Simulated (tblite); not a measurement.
# C3H8BBr2P: the cost of one run

Programs: tblite 0.8.0 and PySCF 2.14.0, with density-fitted response routines of our own. Each step states its level of theory. These are calculated values for one molecule in the gas phase, unless marked as measured. Atoms are numbered from 0 throughout.

### Step 1. The starting structure

15 atoms, charge 0, multiplicity 1; geometry from: force field or distance geometry start.

Bonds of the start (Å): C0–C1 1.33, C1–C2 1.49, C2–Br3 1.95, C1–B4 1.59, B4–P5 1.90, B4–Br6 2.00, C0–H7 1.08, C0–H8 1.08, C2–H9 1.10, C2–H10 1.12, B4–H11 1.19, P5–H12 1.40, P5–H13 1.40, P5–H14 1.41.

### Step 2. Optimising the geometry with GFN2-xTB

The job: settings as JSON, then the geometry in Å.

```
{"job": {"kind": "relax", "xc": "GFN2-xTB", "basis": "xTB"}, "charge": 0, "multiplicity": 1}
C     -1.115400     1.051200    -0.809100
C     -0.656500     0.179800     0.080500
C     -1.415800    -1.060700     0.402200
Br    -3.052800    -1.100500    -0.653800
B      0.725800     0.457400     0.822000
P      2.052200    -0.264200    -0.331500
Br     0.887300     2.440200     1.041800
H     -2.051100     0.916100    -1.327200
H     -0.499600     1.923000    -0.977700
H     -0.847500    -1.969500     0.173400
H     -1.674000    -1.002800     1.492600
H      0.650700    -0.110600     1.863300
H      1.929000     0.251500    -1.626100
H      3.313900    -0.059800     0.240800
H      1.749500    -1.643300    -0.413100
```

On the command line:

```sh
OMP_NUM_THREADS=1 python probes_run.py task.json out
```

The driver reads the jobs from task.json and runs them one after another.

**Question.** How long does this first job take on 1 thread of Arm Neoverse N1, shared host, and how much memory does it need?

About 2.6 s, with a peak of 0.18 GiB.
